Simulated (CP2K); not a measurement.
**SnF4 (SMILES [F][Sn]([F])([F])[F]): GFN1-xTB**

Aim: the vertical ionisation energy of SnF4 at GFN1-xTB, from 2 runs. 

Program for the calculation: CP2K 2026.2.

12 further runs of the same task are left out: 6 that didn't finish, 6 set aside as unsound or not needed. Runs told in other sessions of the task aren't counted.

### Step 1. The structure to begin with

SnF4: 5 atoms, total charge 0, spin state singlet. As SMILES, `[F][Sn]([F])([F])[F]`. Geometry: relaxed at PBE0-D4/def2-TZVP.

Bond lengths: F1–Sn2 1.876 Å, Sn2–F3 1.876 Å, Sn2–F4 1.876 Å, Sn2–F5 1.876 Å. Angles: F1–Sn2–F3 109.5°, F1–Sn2–F4 109.5°, F1–Sn2–F5 109.5°, F3–Sn2–F4 109.5°, F3–Sn2–F5 109.5°, F4–Sn2–F5 109.5°.

### Step 2. A single-point energy at GFN1-xTB

Input file gas.inp:

```
&GLOBAL
 PROJECT gas
 RUN_TYPE ENERGY
 PRINT_LEVEL MEDIUM
&END GLOBAL

&FORCE_EVAL
 METHOD QS
 &DFT
  # Quickstep
  &QS
   METHOD XTB
   EPS_DEFAULT 1.0E-10
   &XTB
    GFN_TYPE 1
    CHECK_ATOMIC_CHARGES F
   &END XTB
  &END QS
  # no periodic images
  &POISSON
   PERIODIC NONE
   POISSON_SOLVER ANALYTIC
  &END POISSON
  &SCF
   SCF_GUESS ATOMIC
   EPS_SCF 1.0E-06
   MAX_SCF 150
   ADDED_MOS 4
   &DIAGONALIZATION
    ALGORITHM STANDARD
   &END DIAGONALIZATION
   &MIXING
    METHOD BROYDEN_MIXING
    ALPHA 0.3
    NBUFFER 8
   &END MIXING
   &SMEAR ON
    METHOD FERMI_DIRAC
    ELECTRONIC_TEMPERATURE [K] 300
   &END SMEAR
  &END SCF
  # extra output
  &PRINT
   &MOMENTS
    PERIODIC F
    REFERENCE COM
    MAX_MOMENT 1
   &END MOMENTS
   &MO ON
    ENERGIES T
    OCCUPATION_NUMBERS T
    NDIGITS 6
    &EACH
     QS_SCF 0
    &END EACH
    ADD_LAST NUMERIC
   &END MO
   &HIRSHFELD OFF
   &END HIRSHFELD
  &END PRINT
 &END DFT
 &SUBSYS
  &CELL
   ABC 15 14.6 15
   PERIODIC NONE
  &END CELL
  &COORD
   SCALED T
   F    0.49578333   0.43770548   0.59925000
   Sn   0.48775667   0.49638356   0.48825000
   F    0.40140333   0.58917123   0.49401000
   F    0.45525667   0.41082877   0.40075000
   F    0.59859667   0.54781507   0.45899000
  &END COORD
 &END SUBSYS
&END FORCE_EVAL
```

Run with:

```console
OMP_NUM_THREADS=1 cp2k.psmp -i gas.inp > gas.out 2>&1
```

What it wrote:

```text
CP2K| version string:                                       CP2K version 2026.2
[...]
 GLOBAL| Method name                                                        CP2K
[...]
 GLOBAL| Run type                                                         ENERGY
[...]
                             - Atoms:                                          5
[...]
                             - Spherical basis functions:                     25
[...]
 Number of electrons:                                                         32
[...]
     1 NoMix/Diag. 0.30E+00    0.0     0.37373751       -22.9903397250 -2.30E+01
[...]
    20 Broy./Diag. 0.30E+00    0.0     0.00000055       -23.0549688101 -2.01E-07
  *** SCF run converged in    20 steps ***
[...]
  Fermi energy:                                                -0.47785496220778
[...]
 TB_DIPOLE| Moment [Debye]         -0.00029608       0.00025213       0.00000899
 TB_DIPOLE| Derivative [a.u.]       0.00000000       0.00000000       0.00000000
[...]
 ENERGY| Total FORCE_EVAL ( QS ) energy [hartree]            -23.054968810085885
[...]
```

Run time: 0.36 s. Hardware: 1 thread of Arm Neoverse V1, shared host.

### Step 3. The doublet cation at the same level

Input file run.inp:

```
&GLOBAL
    PROJECT_NAME run
    RUN_TYPE ENERGY
    PRINT_LEVEL MEDIUM
&END GLOBAL

&FORCE_EVAL
    METHOD QS
    &DFT
        CHARGE 1
        MULTIPLICITY 2
        LSD T
        &QS
            METHOD XTB
            EPS_DEFAULT 1.0E-10
            &XTB
                GFN_TYPE 1
                CHECK_ATOMIC_CHARGES F
            &END XTB
        &END QS
        &POISSON
            PERIODIC NONE
            POISSON_SOLVER ANALYTIC
        &END POISSON
        &SCF
            SCF_GUESS ATOMIC
            EPS_SCF 1.0E-06
            MAX_SCF 40
            &OT ON
                MINIMIZER CG
                PRECONDITIONER FULL_SINGLE_INVERSE
            &END OT
            &OUTER_SCF
                EPS_SCF 1.0E-06
                MAX_SCF 10
            &END OUTER_SCF
        &END SCF
        &PRINT
            &MOMENTS
                PERIODIC F
                REFERENCE COM
                MAX_MOMENT 1
            &END MOMENTS
            &MO_CUBES
                NLUMO 3
                NHOMO -1
                WRITE_CUBE F
            &END MO_CUBES
            &HIRSHFELD OFF
            &END HIRSHFELD
        &END PRINT
    &END DFT
    &SUBSYS
        &CELL
            ABC [angstrom] 15 14.6 15
            PERIODIC NONE
        &END CELL
        &COORD
            SCALED T
            F    0.49578333   0.43770548   0.59925000
            Sn   0.48775667   0.49638356   0.48825000
            F    0.40140333   0.58917123   0.49401000
            F    0.45525667   0.41082877   0.40075000
            F    0.59859667   0.54781507   0.45899000
        &END COORD
    &END SUBSYS
&END FORCE_EVAL
```

Run with:

```console
OMP_NUM_THREADS=1 cp2k.psmp -i run.inp -o run.out
```

What it wrote:

```text
CP2K| version string:                                       CP2K version 2026.2
[...]
 GLOBAL| Method name                                                        CP2K
[...]
 GLOBAL| Run type                                                         ENERGY
[...]
                             - Atoms:                                          5
[...]
                             - Spherical basis functions:                     25
[...]
 Number of electrons:                                                         16
[...]
     1 OT CG       0.80E-01    0.0     0.03566188       -22.2792519701 -2.23E+01
[...]
    25 OT CG       0.19E+00    0.0     0.00000090       -22.3319290428 -1.52E-10
  *** SCF run converged in    25 steps ***
[...]
 TB_DIPOLE| Moment [Debye]         -0.00001847       0.00006201       0.00002416
 TB_DIPOLE| Derivative [a.u.]       0.00000000       0.00000000       0.00000000
[...]
 ENERGY| Total FORCE_EVAL ( QS ) energy [hartree]            -22.331929042811314
[...]
```

Run time: 2.2 s. Hardware: 1 thread of Arm Neoverse V1, shared host.

### Step 4. What came out

Level: GFN1-xTB.

```
                                               quantity         value
                             singlet SnF4: total energy  -23.05497 Eh
singlet SnF4: dipole moment (from atomic charges alone)        0.00 D
                              singlet SnF4: HOMO energy     -15.83 eV
                              singlet SnF4: LUMO energy     -12.13 eV
                            singlet SnF4: HOMO–LUMO gap       3.70 eV
                        singlet SnF4: dispersion energy  -2.48 kJ/mol
                           doublet cation: total energy  -22.33193 Eh
     doublet cation: HOMO energy (highest over α and β)     -23.57 eV
                      doublet cation: dispersion energy  -2.48 kJ/mol
     vertical ionisation energy (to the doublet cation)     19.675 eV
```

In words: The vertical ionisation energy comes to 19.67 eV (454 kcal/mol). xTB total energies overstate such differences by several eV unless an empirical shift is taken off; none is applied here.
